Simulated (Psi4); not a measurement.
# CAM-B3LYP/def2-TZVP (density fitting, sweep point 6) run of C3H2F4 (2,3,3,3-tetrafluoropropene)

Aim: the vertical singlet–triplet gap of C3H2F4 (2,3,3,3-tetrafluoropropene) at CAM-B3LYP/def2-TZVP (density fitting, sweep point 6), from 2 runs. 

The results are computed with Psi4 1.11.

4 further runs of the same task are left out: 4 set aside as unsound or not needed. Runs told in other sessions of the task aren't counted.

**1. The molecule**

C3H2F4: 9 atoms, total charge 0, spin state singlet. As SMILES, `C=C(F)C(F)(F)F`. Geometry: relaxed at PBE0-D4/def2-TZVP.

Bond lengths: C1–C2 1.315 Å, C2–F3 1.331 Å, C2–C4 1.505 Å, C4–F5 1.335 Å, C4–F6 1.332 Å, C4–F7 1.335 Å, C1–H8 1.082 Å, C1–H9 1.079 Å. Some angles: C1–C2–F3 123.0°, C1–C2–C4 125.9°, F3–C2–C4 111.1°, C2–C4–F5 110.9°, C2–C4–F6 111.2°, C2–C4–F7 110.9°, F5–C4–F6 108.1°, F5–C4–F7 107.4°, F6–C4–F7 108.1°, C2–C1–H8 120.5°.

**2. The energy at CAM-B3LYP/def2-TZVP (density fitting, sweep point 6)**

Contents of calc.dat:

```
memory 1.6 GB

molecule m {
  C      0.141300    -0.942200     1.073600
  C     -0.034700    -0.525700    -0.161700
  F     -0.225800    -1.353100    -1.186000
  C     -0.050500     0.909300    -0.615200
  F     -1.218900     1.216800    -1.184200
  F      0.143300     1.739700     0.407600
  F      0.905600     1.134000    -1.519800
  H      0.136100    -1.999400     1.302000
  H      0.292200    -0.225700     1.866800
  symmetry c1
}

set {
  puream true
  scf_type df
  dft_radial_points 99
  dft_spherical_points 590
}

energy('cam-b3lyp/def2-TZVP')
```

Run with:

```console
$ psi4 -n 1 calc.dat calc.out
```

calc.out:

```text
[...]
  Running in c1 symmetry.
[...]
  Nuclear repulsion =  334.196036309598981
[...]
  Multiplicity = 1
[...]
  Nalpha       = 28
  Nbeta        = 28
[...]
    Number of basis functions: 229
[...]
   @DF-RKS iter   1:  -514.73816258131183   -2.83098e-01   3.27349e-03 DIIS/ADIIS
[...]
   @DF-RKS iter   9:  -514.95066193623222   -3.80727e-08   1.83239e-07 DIIS
[...]
    Orbital Energies [Eh]
    ---------------------
    Doubly Occupied:
       1A    -24.809216     2A    -24.803019     3A    -24.802957
       4A    -24.797815     5A    -10.521086     6A    -10.370730
       7A    -10.279852     8A     -1.422907     9A     -1.346111
      10A     -1.330260    11A     -1.325982    12A     -0.913281
      13A     -0.817724    14A     -0.735167    15A     -0.693642
      16A     -0.690202    17A     -0.673171    18A     -0.591105
      19A     -0.581781    20A     -0.565600    21A     -0.558404
      22A     -0.554124    23A     -0.532554    24A     -0.520906
      25A     -0.502420    26A     -0.500508    27A     -0.462017
      28A     -0.366503
[...]
  @DF-RKS Final Energy:  -514.95066193623222
   => Energetics <=
    Nuclear Repulsion Energy =            334.1960363095989806
    One-Electron Energy =               -1376.2385799563310229
    Two-Electron Energy =                 570.6410640249688413
    DFT Exchange-Correlation Energy =     -43.5491823144688297
    Empirical Dispersion Energy =           0.0000000000000000
    VV10 Nonlocal Energy =                  0.0000000000000000
    Total Energy =                       -514.9506619362321089
[...]
 Multipole Moments:
 ------------------------------------------------------------------------------------
     Multipole            Electronic (a.u.)      Nuclear  (a.u.)        Total (a.u.)
 ------------------------------------------------------------------------------------
 L = 1.  Multiply by 2.5417464519 to convert [e a0] to [Debye]
 Dipole X            :         -0.5666114            0.6680802            0.1014688
 Dipole Y            :          3.5409675           -3.9512591           -0.4102917
 Dipole Z            :         -4.5157515            5.2665629            0.7508114
 Magnitude           :                                                    0.8615990
[...]
```

Wall time 67 s (1 thread of Intel Xeon at 2.60GHz (Ice Lake), shared host); peak memory 1.4 GiB.

**3. The triplet, same level**

Contents of job.inp:

```
memory 1600 MB

molecule {
  0 3
  C      0.141300    -0.942200     1.073600
  C     -0.034700    -0.525700    -0.161700
  F     -0.225800    -1.353100    -1.186000
  C     -0.050500     0.909300    -0.615200
  F     -1.218900     1.216800    -1.184200
  F      0.143300     1.739700     0.407600
  F      0.905600     1.134000    -1.519800
  H      0.136100    -1.999400     1.302000
  H      0.292200    -0.225700     1.866800
  symmetry c1
}

set {
  basis                def2-TZVP
  reference            uks
  puream               true
  scf_type             df
  dft_radial_points    99
  dft_spherical_points 590
  maxiter              100
}

energy("cam-b3lyp")
```

Run with:

```console
$ psi4 -n 1 job.inp job.out
```

job.out:

```text
[...]
  Running in c1 symmetry.
[...]
  Nuclear repulsion =  334.196036309598981
[...]
  Multiplicity = 3
[...]
  Nalpha       = 29
  Nbeta        = 27
[...]
    Number of basis functions: 229
[...]
   @DF-UKS iter   1:  -514.58421423812251   -1.29150e-01   3.11024e-03 DIIS/ADIIS
[...]
   @DF-UKS iter   9:  -514.78859375023580   -5.69627e-07   7.57037e-07 DIIS
[...]
   @S^2 Observed:                2.006629928E+00
[...]
    Orbital Energies [Eh]
    ---------------------
    Alpha Occupied:
       1A    -24.816200     2A    -24.806463     3A    -24.794594
       4A    -24.794526     5A    -10.511576     6A    -10.360044
       7A    -10.287278     8A     -1.417591     9A     -1.359852
      10A     -1.326771    11A     -1.319370    12A     -0.941961
      13A     -0.823018    14A     -0.737802    15A     -0.692189
      16A     -0.687598    17A     -0.679892    18A     -0.607857
      19A     -0.604094    20A     -0.565368    21A     -0.558318
      22A     -0.557293    23A     -0.533514    24A     -0.517320
      25A     -0.505792    26A     -0.497277    27A     -0.465179
      28A     -0.437019    29A     -0.205475
    Alpha Virtual:
[...]
  @DF-UKS Final Energy:  -514.78859375023580
   => Energetics <=
    Nuclear Repulsion Energy =            334.1960363095989806
    One-Electron Energy =               -1376.0904606248948312
    Two-Electron Energy =                 570.6947654824386973
    DFT Exchange-Correlation Energy =     -43.5889349173786158
    Empirical Dispersion Energy =           0.0000000000000000
    VV10 Nonlocal Energy =                  0.0000000000000000
    Total Energy =                       -514.7885937502359184
  UHF NO Occupations:
  HONO-2 :   27  A 1.9986252
  HONO-1 :   28  A 1.0000000
[...]
 Multipole Moments:
 ------------------------------------------------------------------------------------
     Multipole            Electronic (a.u.)      Nuclear  (a.u.)        Total (a.u.)
 ------------------------------------------------------------------------------------
 L = 1.  Multiply by 2.5417464519 to convert [e a0] to [Debye]
 Dipole X            :         -0.5774341            0.6680802            0.0906461
 Dipole Y            :          3.4281141           -3.9512591           -0.5231451
 Dipole Z            :         -4.5578629            5.2665629            0.7087000
 Magnitude           :                                                    0.8855243
[...]
```

Run time: 1.8 min. Hardware: 1 thread of Intel Xeon at 2.60GHz (Ice Lake), shared host; peak memory 1.4 GiB.

**4. Outcome**

Level: CAM-B3LYP/def2-TZVP (density fitting, sweep point 6).

```
                                        quantity          value
                           singlet: total energy  -514.95066 Eh
                          singlet: dipole moment         2.19 D
                            singlet: HOMO energy       -9.97 eV
                            singlet: LUMO energy        0.42 eV
                          singlet: HOMO–LUMO gap       10.39 eV
                           triplet: total energy  -514.78859 Eh
                          triplet: dipole moment         2.25 D
     triplet: HOMO energy (highest over α and β)       -5.59 eV
      triplet: LUMO energy (lowest over α and β)       -3.94 eV
                                   triplet: ⟨S²⟩          2.007
vertical energy of the triplet above the singlet       4.410 eV
```

At this shape the triplet lies 4.41 eV (426 kJ/mol) above the singlet.
